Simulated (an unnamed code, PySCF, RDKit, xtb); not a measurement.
**CH4BrFGe: a search for the lowest isomer**

Task: start from the formula CH4BrFGe, draw up candidate structures, narrow them down in stages, and characterise the one that lies lowest at 400 K.

Plan: many cheap relaxations first (GFN2-xTB), then density-functional screening, relaxation at PBE0-D3(BJ)/def2-SVP, vibrations and a final energy. The numbers are computed, not measured.

7 further runs of the same task are left out: 3 that didn't finish, 4 set aside as unsound or not needed.

### 1 Drawing up candidates

All bonding patterns within simple valence rules are listed by program: one Lewis structure each, at most two rings and one unusual centre or charged pair. O–O, O–halogen and N–halogen bonds and N–N–N chains are not drawn. That gives 4 candidates.

```
label                SMILES     spin
 c521  [CH3][Ge@H]([F])[Br]  singlet
 c712      [F][GeH2][CH2]Br  singlet
 c789      F[CH2][GeH2][Br]  singlet
 c885      F[C@H]([GeH3])Br  singlet
```

Candidates are built by distance geometry, with a force field where one applies, in up to four conformers (letters a to d). 16 starts with atoms placed at random are added, to find patterns that the rules miss.

### 2 Search with GFN2-xTB

All 20 starts are relaxed the same way. One of them, c246 (atoms placed at random), in full:

start.xyz

```xyz
8
c246
C     -0.533290    -1.409650     0.199750
Br     0.736070    -0.932620    -1.216710
F      0.669210     1.393630    -0.603530
Ge    -0.193130     1.544290     1.275520
H     -0.395910    -1.722920    -1.529410
H      2.124660    -0.716970    -0.334980
H     -1.159780     2.093680     0.369160
H     -1.734520    -0.496940     0.443560
```

Started as:

```bash
xtb start.xyz --gfn 2 --opt
```

Standard output, cut to the lines that bear on the results:

```text
* xtb version 6.7.1
[...]
          :  # basis functions                  32          :
[...]
          :  # electrons                        26          :
[...]
          :  Hamiltonian                  GFN2-xTB          :
[...]
          :  net charge                          0          :
          :  unpaired electrons                  0          :
[...]
   *** convergence criteria satisfied after 28 iterations ***
[...]
   *** GEOMETRY OPTIMIZATION CONVERGED AFTER 44 ITERATIONS ***
[...]
   *** convergence criteria satisfied after 3 iterations ***
[...]
         ::                     SUMMARY                     ::
         :::::::::::::::::::::::::::::::::::::::::::::::::::::
         :: total energy             -14.904716871082 Eh    ::
         :: gradient norm              0.000858105604 Eh/a0 ::
         :: HOMO-LUMO gap              3.521416758185 eV    ::
         ::.................................................::
         :: SCC energy               -14.958728029961 Eh    ::
         :: -> isotropic ES            0.007138634133 Eh    ::
         :: -> anisotropic ES          0.001977433563 Eh    ::
         :: -> anisotropic XC         -0.001691323841 Eh    ::
         :: -> dispersion             -0.005357315086 Eh    ::
         :: repulsion energy           0.054011158879 Eh    ::
         :: add. restraining           0.000000000000 Eh    ::
         :: total charge               0.000000000000 e     ::
         :::::::::::::::::::::::::::::::::::::::::::::::::::::
[...]
        13        2.0000           -0.3855772             -10.4921 (HOMO)
        14                         -0.2561675              -6.9707 (LUMO)
[...]
     #   Z          covCN         q      C6AA      α(0)
     1   6 C        3.604    -0.089    22.787     6.900
     2  35 Br       1.234    -0.210   190.906    22.278
     3   9 F        1.033    -0.330    12.663     4.205
     4  32 Ge       2.053     0.269   247.691    32.791
     5   1 H        0.926     0.032     2.555     2.500
     6   1 H        1.009     0.433     0.420     1.012
     7   1 H        0.877    -0.144     7.427     4.266
     8   1 H        0.926     0.039     2.464     2.455
[...]
     #   Z sym  total        # sym  WBO       # sym  WBO       # sym  WBO
 ---------------------------------------------------------------------------
     1   6 C    3.801 --     5 H    0.971     8 H    0.968     2 Br   0.955
                             4 Ge   0.894
     2  35 Br   1.170 --     1 C    0.955     6 H    0.121
     3   9 F    1.079 --     6 H    0.690     4 Ge   0.339
     4  32 Ge   2.272 --     7 H    0.963     1 C    0.894     3 F    0.339
     5   1 H    0.999 --     1 C    0.971
     6   1 H    0.813 --     3 F    0.690     2 Br   0.121
     7   1 H    0.979 --     4 Ge   0.963
     8   1 H    0.998 --     1 C    0.968
 ---------------------------------------------------------------------------
[...]
molecular dipole:
                 x           y           z       tot (Debye)
 q only:       -0.011      -0.054       0.668
   full:       -0.701      -0.594       0.766       3.040
molecular quadrupole (traceless):
[...]
          | TOTAL ENERGY              -14.904716871082 Eh   |
          | GRADIENT NORM               0.000858105604 Eh/α |
          | HOMO-LUMO GAP               3.521416758185 eV   |
           -------------------------------------------------
[...]
```

### 3 The minima found

20 of the 20 relaxations converged; 2 ended on a minimum already found. 18 distinct structures remain:

```
label   start                SMILES after     spin  energy (kcal/mol)           note
c521a   drawn        [CH3][Ge@H]([F])[Br]  singlet                0.0               
 c200  random        [BrH].[CH3][Ge][F] ‡  singlet               14.9  loosely bound
 c537  random        [BrH].[CH3][Ge][F] ‡  singlet               15.2  loosely bound
 c634  random        [CH3][Br].[F][GeH] ‡  singlet               16.7  loosely bound
 c262  random        [BrH].[CH3][Ge][F] ‡  singlet               17.1     fell apart
 c602  random        [CH3][Ge][Br].[FH] ‡  singlet               22.1     fell apart
c789a   drawn            F[CH2][GeH2][Br]  singlet               36.1               
c712a   drawn            [F][GeH2][CH2]Br  singlet               41.7               
 c971  random       [FH].[GeH][CH2][Br] ‡  singlet               70.9  loosely bound
 c156  random     [CH2]1[GeH][Br]1.[FH] ‡  singlet               72.2     fell apart
c885a   drawn            F[C@H]([GeH3])Br  singlet               74.6               
 c635  random  [BrH].[F][CH][Ge].[H][H] ‡  singlet              115.8     fell apart
 c821  random  [CH][Br].[F][GeH].[H][H] ‡  singlet              126.2     fell apart
 c442  random       [FH].[GeH][CH][BrH] ‡  singlet              154.7     fell apart
 c354  random      [F][CH]([GeH])[BrH2] ‡  singlet              165.4               
 c926  random   [F][GeH][C][BrH].[H][H] ‡  singlet              175.7     fell apart
 c643  random        [F][GeH][CH][BrH2] ‡  singlet              184.7               
 c997  random         [F][CH][Ge][BrH3] ‡  singlet              192.6
```

‡ marks the bonded skeleton alone, with all bonds drawn single: no Lewis structure was assigned that passes a check against the bond lengths.

### 4 Second filter: single points

A choice of the minima (the low ones first, few conformers of a pattern, up to a cap) and the lowest that fell apart get a single point at r2SCAN-D4/def2-SVP on the tight-binding geometry, and one at HF/STO-3G for comparison. The lowest singlets are also tried as triplets at the same geometry (label ending in t). The first, c521a:

input.yaml

```yaml
crystal:
  periodic: [false, false, false]
  atoms:
    - {symbol: C, position_ang: [-1.684075, 0.297780, 0.409131]}
    - {symbol: Br, position_ang: [-0.088712, -1.012735, -2.445806]}
    - {symbol: F, position_ang: [0.303721, -1.918154, 0.621729]}
    - {symbol: Ge, position_ang: [-1.024067, -1.380005, -0.398792]}
    - {symbol: H, position_ang: [-2.033592, 0.111603, 1.420122]}
    - {symbol: H, position_ang: [-2.494459, 0.720124, -0.178065]}
    - {symbol: H, position_ang: [-0.864621, 1.013932, 0.446561]}
    - {symbol: H, position_ang: [-1.870050, -2.634266, -0.474226]}
basis:
  gaussian: {orbitals: def2-SVP}
hamiltonian: {xc: r2scan, dispersion: d4}
scf: {lower_state_search: off}
```

Started as:

```bash
dft run input.yaml --threads 2 --pin off --max-ram 4350MiB --events-out events.jsonl --progress --plain --runs-dir runs
```

Standard output, cut to the lines that bear on the results:

```text
Warning: RAYON_NUM_THREADS=2 ignored (pool sized by the plan → 2); use --threads N
Functional definition: r2SCAN
  name "r2SCAN"
[...]
1234 factors; their error is unknown
[...]
mean field -130365.38982861 eV, -4790.8397113665 hartree, gradient 4.9e-6 eV, S^2 0.000000; 0 other end points of the search recorded, 0 dependent functions left out
reference -130365.38983715 eV, -4790.8397116803 hartree; 43, 43 occupied and 69, 69 virtual orbitals, 1234 factors
Total energy: -130365.42849063 eV, -4790.8411321695 hartree
Checks for a lower state left out: stability, starts, cluster_reference, orbital_swaps, neighbouring_geometries, increment
```

Run time: 5.1 s. Hardware: 2 threads of AMD EPYC (Zen 3), shared host; peak memory 0.15 GiB.

Relative energies in kcal/mol, each column from its lowest structure that stays in one piece:

```
 label                SMILES     spin  GFN2-xTB  HF/STO-3G  r2SCAN-D4/def2-SVP
 c521a  [CH3][Ge@H]([F])[Br]  singlet       0.0        0.0                 0.0
 c789a      F[CH2][GeH2][Br]  singlet      36.1       16.5                41.7
  c200  [BrH].[CH3][Ge][F] ‡  singlet      14.9       88.9                44.2
  c537  [BrH].[CH3][Ge][F] ‡  singlet      15.2       89.5                44.5
  c262  [BrH].[CH3][Ge][F] ‡  singlet      17.1       87.4                44.6
  c634  [CH3][Br].[F][GeH] ‡  singlet      16.7       96.1                53.7
 c200t  [BrH].[CH3][Ge][F] ‡  triplet         –          –               102.1
c521at  [CH3][Ge@H]([F])[Br]  triplet         –          –               144.6
c789at      F[CH2][GeH2][Br]  triplet         –          –               177.6
```

‡ marks the bonded skeleton alone, with all bonds drawn single: no Lewis structure was assigned that passes a check against the bond lengths.

### 5 Refinement at PBE0-D3(BJ)/def2-SVP

3 candidates are relaxed at PBE0-D3(BJ)/def2-SVP (chosen among the lowest in one piece). The first, c521a:

input.yaml

```yaml
crystal:
  periodic: [false, false, false]
  atoms:
    - symbol: C
      position_ang: [-1.684075, 0.297780, 0.409131]
    - symbol: Br
      position_ang: [-0.088712, -1.012735, -2.445806]
    - symbol: F
      position_ang: [0.303721, -1.918154, 0.621729]
    - symbol: Ge
      position_ang: [-1.024067, -1.380005, -0.398792]
    - symbol: H
      position_ang: [-2.033592, 0.111603, 1.420122]
    - symbol: H
      position_ang: [-2.494459, 0.720124, -0.178065]
    - symbol: H
      position_ang: [-0.864621, 1.013932, 0.446561]
    - symbol: H
      position_ang: [-1.870050, -2.634266, -0.474226]
basis:
  gaussian: {orbitals: def2-SVP}
hamiltonian: {xc: {name: PBE0}, dispersion: d3bj}
scf: {lower_state_search: "off"}
relax: {f_tol: 0.003}
```

Started as:

```bash
dft run input.yaml --threads 2 --pin off --max-ram 4350MiB --events-out events.jsonl --progress --plain --runs-dir runs
```

Standard output, cut to the lines that bear on the results:

```text
Warning: RAYON_NUM_THREADS=2 ignored (pool sized by the plan → 2); use --threads N
[...]
Functional definition: PBE0
  name "PBE0"
[...]
1180 factors; integrals over basis functions are off by at most 2.8e-4 eV
[...]
mean field -130348.41496174 eV, -4790.2158965150 hartree, gradient 2.3e-6 eV, S^2 0.000000; 0 other end points of the search recorded, 0 dependent functions left out
[...]
reference -130348.41498721 eV, -4790.2158974510 hartree; 43, 43 occupied and 69, 69 virtual orbitals, 1180 factors
relax step   1: F+E_penalty+E_count = -130348.56252745 eV  Δ(F+E_penalty+E_count) = +0.000e0 eV  max|allowed force component| = 9.737e-1 eV/Å  Δτ_max = 0.0000 Å  (15 SCF iters, accepted)
[...]
relax step   6: F+E_penalty+E_count = -130348.62881072 eV  Δ(F+E_penalty+E_count) = -8.664e-5 eV  max|allowed force component| = 4.295e-3 eV/Å  Δτ_max = 0.0050 Å  (13 SCF iters, accepted)
[...]
Total energy: -130348.62883996 eV, -4790.2237563947 hartree
Atom 0 at    -1.665679     0.265592     0.396655 Å, force    -0.000669    -0.000303     0.000164 eV/Å
Atom 1 at    -0.106122    -0.962269    -2.437445 Å, force     0.000344     0.000388     0.000072 eV/Å
Atom 2 at     0.330919    -1.909748     0.644336 Å, force    -0.000111     0.000168    -0.000161 eV/Å
Atom 3 at    -0.989775    -1.375422    -0.354598 Å, force    -0.002954    -0.002537    -0.000900 eV/Å
Atom 4 at    -2.029099     0.086409     1.418926 Å, force     0.000148     0.000229    -0.000635 eV/Å
Atom 5 at    -2.488647     0.649701    -0.222325 Å, force     0.000368    -0.000767     0.000124 eV/Å
Atom 6 at    -0.857532     1.009396     0.422524 Å, force     0.000711     0.000199     0.000330 eV/Å
Atom 7 at    -1.949921    -2.565378    -0.467419 Å, force     0.002163     0.002624     0.001006 eV/Å
Dipole moment:    -0.526458     0.235052     0.162225 e Å
Checks for a lower state left out: stability, starts, cluster_reference, orbital_swaps, neighbouring_geometries, increment
```

It took 69 s on 2 threads of AMD EPYC (Zen 3), shared host; peak memory 0.27 GiB.

Energy change by step (eV): 0.0000, -0.0579, -0.0645, -0.0660, -0.0662, -0.0663, -0.0663.

After the run. Bond lengths: C1–Ge4 1.927 Å, Br2–Ge4 2.300 Å, F3–Ge4 1.740 Å, C1–H5 1.100 Å, C1–H6 1.099 Å, C1–H7 1.099 Å, Ge4–H8 1.533 Å. Some angles: C1–Ge4–Br2 109.6°, C1–Ge4–F3 107.7°, Br2–Ge4–F3 106.5°, C1–Ge4–H8 118.0°, Br2–Ge4–H8 108.3°, F3–Ge4–H8 106.2°, Ge4–C1–H5 109.8°, Ge4–C1–H6 109.9°, Ge4–C1–H7 109.1°, H5–C1–H6 109.5°.

### 6 The relaxed candidates

```
label     spin  r2SCAN-D4/def2-SVP (kcal/mol)  PBE0-D3(BJ)/def2-SVP, relaxed (kcal/mol)   time                               note
c521a  singlet                            0.0                                       0.0   69 s                                   
c789a  singlet                           41.7                                      40.2   52 s                                   
 c200  singlet                           44.2                                      41.6  3 min  fell apart ([BrH].[CH3][Ge][F] ‡)
```

‡ marks the bonded skeleton alone, with all bonds drawn single: no Lewis structure was assigned that passes a check against the bond lengths.

c521a: Bond lengths: C1–Ge4 1.927 Å, Br2–Ge4 2.300 Å, F3–Ge4 1.740 Å, C1–H5 1.100 Å, C1–H6 1.099 Å, C1–H7 1.099 Å, Ge4–H8 1.533 Å. Some angles: C1–Ge4–Br2 109.6°, C1–Ge4–F3 107.7°, Br2–Ge4–F3 106.5°, C1–Ge4–H8 118.0°, Br2–Ge4–H8 108.3°, F3–Ge4–H8 106.2°, Ge4–C1–H5 109.8°, Ge4–C1–H6 109.9°, Ge4–C1–H7 109.1°, H5–C1–H6 109.5°.

c789a: Bond lengths: C1–F3 1.375 Å, C1–Ge4 1.967 Å, Br2–Ge4 2.316 Å, C1–H5 1.103 Å, C1–H6 1.103 Å, Ge4–H7 1.535 Å, Ge4–H8 1.535 Å. Some angles: F3–C1–Ge4 108.6°, C1–Ge4–Br2 105.8°, F3–C1–H5 109.9°, F3–C1–H6 109.9°, Ge4–C1–H5 110.1°, Ge4–C1–H6 110.1°, C1–Ge4–H7 111.6°, C1–Ge4–H8 111.6°, Br2–Ge4–H7 107.9°, Br2–Ge4–H8 107.9°.

c200: Bond lengths: C1–Ge4 1.984 Å, F3–Ge4 1.812 Å, Br2–H5 1.444 Å, C1–H6 1.100 Å, C1–H7 1.106 Å, C1–H8 1.101 Å. Angles: C1–Ge4–F3 95.0°, Ge4–C1–H6 112.1°, Ge4–C1–H7 107.2°, Ge4–C1–H8 111.6°, H6–C1–H7 108.0°, H6–C1–H8 110.0°, H7–C1–H8 107.7°.

### 7 Harmonic analysis of the finalists

The lowest few in one piece go on as finalists (c200 drops out). Harmonic vibrations at PBE0-D3(BJ)/def2-SVP test each finalist and give the zero-point energy and the thermal terms. The first, c521a:

input.yaml

```yaml
crystal:
  periodic: [false, false, false]
  atoms:
    - {symbol: C, position_ang: [-1.665679, 0.265592, 0.396655]}
    - {symbol: Br, position_ang: [-0.106122, -0.962269, -2.437445]}
    - {symbol: F, position_ang: [0.330919, -1.909748, 0.644336]}
    - {symbol: Ge, position_ang: [-0.989775, -1.375422, -0.354598]}
    - {symbol: H, position_ang: [-2.029099, 0.086409, 1.418926]}
    - {symbol: H, position_ang: [-2.488647, 0.649701, -0.222325]}
    - {symbol: H, position_ang: [-0.857532, 1.009396, 0.422524]}
    - {symbol: H, position_ang: [-1.949921, -2.565378, -0.467419]}
basis:
  gaussian: {orbitals: def2-SVP}
magnetization: {spin_polarized: false, initial_magnetization: 0}
hamiltonian: {xc: {name: PBE0}, dispersion: d3bj}
scf: {lower_state_search: "off"}
phonons: {}
```

Started as:

```bash
dft run input.yaml --threads 2 --pin off --max-ram 4350MiB --events-out events.jsonl --progress --plain --runs-dir runs
```

Standard output, cut to the lines that bear on the results:

```text
Warning: RAYON_NUM_THREADS=2 ignored (pool sized by the plan → 2); use --threads N
[... 2 set-up lines as earlier in the session ...]
[...]
1183 factors; integrals over basis functions are off by at most 3.0e-4 eV
[...]
mean field -130348.47982717 eV, -4790.2182802757 hartree, gradient 9.1e-6 eV, S^2 0.000000; 0 other end points of the search recorded, 0 dependent functions left out
[...]
reference -130348.47985281 eV, -4790.2182812179 hartree; 43, 43 occupied and 69, 69 virtual orbitals, 1183 factors
[...]
1183 factors; integrals over basis functions are off by at most 3.0e-4 eV
mean field -130348.47965632 eV, -4790.2182739968 hartree, gradient 1.6e-6 eV, S^2 0.000000; 0 other end points of the search recorded, 0 dependent functions left out
[...]
reference -130348.47968196 eV, -4790.2182749391 hartree; 43, 43 occupied and 69, 69 virtual orbitals, 1183 factors
[...]
Atom 1 at    -0.106122    -0.962269    -2.437445 Å, force     0.000345     0.000394     0.000047 eV/Å
Atom 2 at     0.330919    -1.909748     0.644336 Å, force    -0.000134     0.000205    -0.000108 eV/Å
Atom 3 at    -0.989775    -1.375422    -0.354598 Å, force    -0.002981    -0.002596    -0.000970 eV/Å
Atom 4 at    -2.029099     0.086409     1.418926 Å, force     0.000171     0.000212    -0.000639 eV/Å
Atom 5 at    -2.488647     0.649701    -0.222325 Å, force     0.000370    -0.000775     0.000124 eV/Å
Atom 6 at    -0.857532     1.009396     0.422524 Å, force     0.000699     0.000194     0.000334 eV/Å
Atom 7 at    -1.949921    -2.565378    -0.467419 Å, force     0.002173     0.002625     0.001010 eV/Å
Dipole moment:    -0.526457     0.235052     0.162226 e Å
Vibrations: 106.63 143.08 178.31 202.11 315.24 627.12 652.80 709.61 729.77 817.89 847.89 1257.20 1421.67 1424.78 2193.12 3074.40 3191.85 3198.86 cm⁻¹, zero-point energy 1.307558 eV
Checks for a lower state left out: stability, starts, cluster_reference, orbital_swaps, neighbouring_geometries, increment
```

Run time: 5.3 min. Hardware: 2 threads of AMD EPYC (Zen 3), shared host; peak memory 0.27 GiB.

### 8 Zero-point energy and free-energy terms

At 400 K and 1 atm, ideal gas, rigid rotor and harmonic oscillator:

```
label                SMILES     spin  point group  lowest mode (cm⁻¹)  zero-point (kcal/mol)  G − E (kcal/mol)
c521a  [CH3][Ge@H]([F])[Br]  singlet           C1                 107                   30.2               0.6
c789a      F[CH2][GeH2][Br]  singlet           Cs                  66                   29.4               0.2
```

Chiral structures get −RT ln 2 for their mirror image.

### 9 The final energy

Single points at CCSD(T)/def2-SVP + MP2/def2-TZVPP - MP2/def2-SVP on the refined geometries decide the order.

c521a, CCSD(T)/def2-SVP:

input.yaml: that of step 7 with these lines changed.

```diff
@@ -1 +1,4 @@
+basis:
+  gaussian:
+    orbitals: def2-SVP
 crystal:
@@ -11,7 +14,4 @@
     - {symbol: H, position_ang: [-1.949921, -2.565378, -0.467419]}
-basis:
-  gaussian: {orbitals: def2-SVP}
-magnetization: {spin_polarized: false, initial_magnetization: 0}
-hamiltonian: {xc: {name: PBE0}, dispersion: d3bj}
-scf: {lower_state_search: "off"}
-phonons: {}
+correlation:
+  method: ccsd_t
+  frozen_orbitals: {C: 1, F: 1, Br: 9, Ge: 9, H: 0}
```

Started as:

```bash
dft run input.yaml --threads 2 --pin off --max-ram 4350MiB --events-out events.jsonl --progress --plain --runs-dir runs
```

Standard output, cut to the lines that bear on the results:

```text
Warning: RAYON_NUM_THREADS=2 ignored (pool sized by the plan → 2); use --threads N
Functional definition: HF
  name "HF"
[...]
1099 factors; integrals over basis functions are off by at most 1.3e-3 eV
[...]
mean field -130256.09582894 eV, -4786.8232309607 hartree, gradient 1.0e-6 eV, S^2 0.000000; 0 other end points of the search recorded, 0 dependent functions left out
20 core orbitals not correlated: weight in the atoms' cores, before any rotation towards them, 1.000 or more for the frozen orbitals, at most 0.000 for the correlated occupied ones
reference -130256.09582894 eV, -4786.8232309607 hartree; 23, 23 occupied and 69, 69 virtual orbitals, 1099 factors
second order -21.46503806 eV of doubles, -0.00000000 eV of singles
cycle   1  -21.35493757 eV  change    1.1e-1 eV  update   9.8e-2
[...]
cycle   8  -21.94806760 eV  change    3.3e-5 eV  update   3.1e-5
perturbative correction -0.51233100 eV, -0.0188278168 hartree
Total energy: -130278.55622754 eV, -4787.6486353850 hartree
```

Run time: 40 s. Hardware: 2 threads of AMD EPYC (Zen 3), shared host; peak memory 0.56 GiB.

### 10 c521a at MP2/def2-TZVPP

input.yaml: that of step 9 with these lines changed.

```diff
@@ -1,4 +1 @@
-basis:
-  gaussian:
-    orbitals: def2-SVP
 crystal:
@@ -14,4 +11,4 @@
     - {symbol: H, position_ang: [-1.949921, -2.565378, -0.467419]}
-correlation:
-  method: ccsd_t
-  frozen_orbitals: {C: 1, F: 1, Br: 9, Ge: 9, H: 0}
+basis:
+  gaussian: {orbitals: def2-TZVPP}
+correlation: {method: mp2, frozen_orbitals: {C: 1, F: 1, Br: 9, Ge: 9, H: 0}}
```

Started as:

```bash
dft run input.yaml --threads 2 --pin off --max-ram 4350MiB --events-out events.jsonl --progress --plain --runs-dir runs
```

Standard output:

```text
Warning: RAYON_NUM_THREADS=2 ignored (pool sized by the plan → 2); use --threads N
[... 2 set-up lines as earlier in the session ...]
  exchange = exact_x
  correlation = 0
1342 factors; integrals over basis functions are off by at most 9.6e-4 eV
mean field evaluation 1: about -130273.6688 eV, gradient 3.7e1 eV
mean field evaluation 2: about -130273.7991 eV, gradient 3.7e1 eV
mean field evaluation 4: about -130276.6479 eV, gradient 3.4e0 eV
mean field evaluation 8: about -130276.6946 eV, gradient 2.3e-1 eV
mean field -130276.69484946 eV, -4787.5802310023 hartree, gradient 3.7e-6 eV, S^2 0.000000; 0 other end points of the search recorded, 0 dependent functions left out
20 core orbitals not correlated: weight in the atoms' cores, before any rotation towards them, 1.000 or more for the frozen orbitals, at most 0.000 for the correlated occupied ones
reference -130276.69484946 eV, -4787.5802310023 hartree; 23, 23 occupied and 171, 171 virtual orbitals, 1342 factors
second order -26.01556208 eV of doubles, -0.00000000 eV of singles
Total energy: -130302.71041154 eV, -4788.5362852749 hartree
```

It took 19 s on 2 threads of AMD EPYC (Zen 3), shared host; peak memory 0.54 GiB.

(Part 1 of 2 ends here.)
